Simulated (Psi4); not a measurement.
# r2SCAN/cc-pVDZ run of GaSiH4F (SMILES [F][GaH][SiH3])

Aim: the vertical singlet–triplet gap of GaSiH4F at r2SCAN/cc-pVDZ, from 2 runs. The job is set up through a Python script.

The results are computed with Psi4 1.11.

**1. The molecule**

GaSiH4F has 7 atoms, charge 0, and is taken as a singlet. SMILES: `[F][GaH][SiH3]`. The shape is that of a PBE0-D4/def2-TZVP optimisation.

Bond lengths: F1–Ga2 1.766 Å, Ga2–Si3 2.406 Å, Ga2–H4 1.565 Å, Si3–H5 1.487 Å, Si3–H6 1.487 Å, Si3–H7 1.487 Å. Angles: F1–Ga2–Si3 112.7°, F1–Ga2–H4 112.3°, Si3–Ga2–H4 135.0°, Ga2–Si3–H5 109.4°, Ga2–Si3–H6 111.2°, Ga2–Si3–H7 109.6°, H5–Si3–H6 108.8°, H5–Si3–H7 108.9°, H6–Si3–H7 108.9°.

**2. The energy at r2SCAN/cc-pVDZ**

Contents of calc.py:

```python
import psi4

psi4.set_memory('1600 MB')
psi4.set_num_threads(1)
psi4.set_output_file('output.dat', False)

m = psi4.geometry("""
F      0.231600    -2.152100     1.342200
Ga     0.019100    -0.400000     1.279300
Si    -0.029700     0.450800    -0.970800
H     -0.096900     0.235400     2.704700
H     -1.196100    -0.125700    -1.691600
H     -0.144400     1.933400    -0.983000
H      1.216400     0.058100    -1.680800
units angstrom
symmetry c1
""")

options = {'basis': 'cc-pVDZ', 'reference': 'rks', 'puream': True, 'scf_type': 'pk', 'dft_radial_points': 99, 'dft_spherical_points': 590}
psi4.set_options(options)

energy_value, wavefunction = psi4.energy('r2scan', molecule=m, return_wfn=True)
print(f'r2scan energy: {energy_value:.10f} Eh')
```

On the command line:

```sh
$ python calc.py
```

output.dat:

```text
[...]
  Running in c1 symmetry.
[...]
  Nuclear repulsion =  246.997178545031261
[...]
  Multiplicity = 1
[...]
  Nalpha       = 29
  Nbeta        = 29
[...]
    Number of basis functions: 79
[...]
   @RKS iter   1: -2315.83186370584008   -3.20737e+00   1.28988e-02 DIIS/ADIIS
[...]
   @RKS iter   9: -2316.50490368951296   -3.63739e-08   6.48475e-07 DIIS
[...]
    Orbital Energies [Eh]
    ---------------------
    Doubly Occupied:
       1A   -372.062935     2A    -65.848219     3A    -45.808947
       4A    -40.534705     5A    -40.531071     6A    -40.530824
       7A    -24.447170     8A     -5.488915     9A     -5.217948
      10A     -3.759082    11A     -3.749596    12A     -3.746993
      13A     -3.559774    14A     -3.559424    15A     -3.559405
      16A     -1.076610    17A     -0.796002    18A     -0.793953
      19A     -0.791686    20A     -0.787719    21A     -0.784495
      22A     -0.520328    23A     -0.423431    24A     -0.344547
      25A     -0.337882    26A     -0.329176    27A     -0.326628
      28A     -0.323827    29A     -0.259204
[...]
  @RKS Final Energy: -2316.50490368951296
   => Energetics <=
    Nuclear Repulsion Energy =            246.9971785450312609
    One-Electron Energy =               -3718.9986199871023018
    Two-Electron Energy =                1263.3203740389997165
    DFT Exchange-Correlation Energy =    -107.8238362864416757
    Empirical Dispersion Energy =           0.0000000000000000
    VV10 Nonlocal Energy =                  0.0000000000000000
    Total Energy =                      -2316.5049036895129575
[...]
 Multipole Moments:
 ------------------------------------------------------------------------------------
     Multipole            Electronic (a.u.)      Nuclear  (a.u.)        Total (a.u.)
 ------------------------------------------------------------------------------------
 L = 1.  Multiply by 2.5417464519 to convert [e a0] to [Debye]
 Dipole X            :          0.3122269           -0.4068427           -0.0946158
 Dipole Y            :         -4.1453507            4.9629024            0.8175518
 Dipole Z            :          8.4215581           -8.5775386           -0.1559805
 Magnitude           :                                                    0.8376592
[...]
```

On the terminal:

```text
r2scan energy: -2316.5049036895 Eh
```

Wall time 28 s (1 thread of INTEL XEON PLATINUM 8581C at 2.30GHz (Emerald Rapids), shared host); peak memory 1.1 GiB.

**3. The triplet at the same level**

Contents of calc.py:

```python
import psi4

psi4.set_memory(1600000000)
psi4.set_num_threads(1)
psi4.core.set_output_file('psi4.out', False)

mol = psi4.geometry("""
0 3
F      0.231600    -2.152100     1.342200
Ga     0.019100    -0.400000     1.279300
Si    -0.029700     0.450800    -0.970800
H     -0.096900     0.235400     2.704700
H     -1.196100    -0.125700    -1.691600
H     -0.144400     1.933400    -0.983000
H      1.216400     0.058100    -1.680800
units angstrom
symmetry c1
""")

psi4.set_options({
    'basis': 'cc-pVDZ',
    'reference': 'uks',
    'puream': True,
    'scf_type': 'pk',
    'dft_radial_points': 99,
    'dft_spherical_points': 590,
    'maxiter': 100,
})

e_tot, wfn = psi4.energy('R2SCAN', return_wfn=True)
print(f'R2SCAN energy: {e_tot:.10f} Eh')
```

On the command line:

```sh
$ python calc.py
```

psi4.out:

```text
[...]
  Running in c1 symmetry.
[...]
  Nuclear repulsion =  246.997178545031261
[...]
  Multiplicity = 3
[...]
  Nalpha       = 30
  Nbeta        = 28
[...]
    Number of basis functions: 79
[...]
   @UKS iter   1: -2315.49006823122136   -2.86558e+00   1.42467e-02 DIIS/ADIIS
[...]
   @UKS iter  12: -2316.35936368277953   -1.34446e-08   3.15383e-07 DIIS
[...]
   @S^2 Observed:                2.005304429E+00
[...]
    Orbital Energies [Eh]
    ---------------------
    Alpha Occupied:
       1A   -372.061561     2A    -65.904067     3A    -45.807518
       4A    -40.531897     5A    -40.531428     6A    -40.530071
       7A    -24.466742     8A     -5.486740     9A     -5.269383
      10A     -3.752217    11A     -3.748583    12A     -3.748280
      13A     -3.616052    14A     -3.609678    15A     -3.609064
      16A     -1.094357    17A     -0.794867    18A     -0.793251
      19A     -0.790025    20A     -0.786358    21A     -0.784432
      22A     -0.560070    23A     -0.447061    24A     -0.372919
      25A     -0.364417    26A     -0.358856    27A     -0.348239
      28A     -0.339995    29A     -0.307870    30A     -0.125369
    Alpha Virtual:
[...]
  @UKS Final Energy: -2316.35936368277953
   => Energetics <=
    Nuclear Repulsion Energy =            246.9971785450312609
    One-Electron Energy =               -3718.0985158003509241
    Two-Electron Energy =                1262.4975016722794408
    DFT Exchange-Correlation Energy =    -107.7555280997391378
    Empirical Dispersion Energy =           0.0000000000000000
    VV10 Nonlocal Energy =                  0.0000000000000000
    Total Energy =                      -2316.3593636827795308
  UHF NO Occupations:
  HONO-2 :   28  A 1.9987583
  HONO-1 :   29  A 1.0000000
[...]
 Multipole Moments:
 ------------------------------------------------------------------------------------
     Multipole            Electronic (a.u.)      Nuclear  (a.u.)        Total (a.u.)
 ------------------------------------------------------------------------------------
 L = 1.  Multiply by 2.5417464519 to convert [e a0] to [Debye]
 Dipole X            :          0.2978621           -0.4068427           -0.1089806
 Dipole Y            :         -3.9706380            4.9629024            0.9922645
 Dipole Z            :          7.8853328           -8.5775386           -0.6922058
 Magnitude           :                                                    1.2147487
[...]
```

On the terminal:

```text
R2SCAN energy: -2316.3593636828 Eh
```

Run time: 42 s. Hardware: 1 thread of INTEL XEON PLATINUM 8581C at 2.30GHz (Emerald Rapids), shared host; peak memory 1.1 GiB.

**4. Summary of results**

Level: r2SCAN/cc-pVDZ.

| quantity | value |
| --- | --- |
| singlet: total energy | -2316.50490 Eh |
| singlet: dipole moment | 2.13 D |
| singlet: HOMO energy | -7.05 eV |
| singlet: LUMO energy | -2.41 eV |
| singlet: HOMO–LUMO gap | 4.64 eV |
| triplet: total energy | -2316.35936 Eh |
| triplet: dipole moment | 3.09 D |
| triplet: HOMO energy (highest over α and β) | -3.41 eV |
| triplet: ⟨S²⟩ | 2.005 |
| vertical energy of the triplet above the singlet | 3.960 eV |

In words: At this shape the triplet lies 3.96 eV (382 kJ/mol) above the singlet.
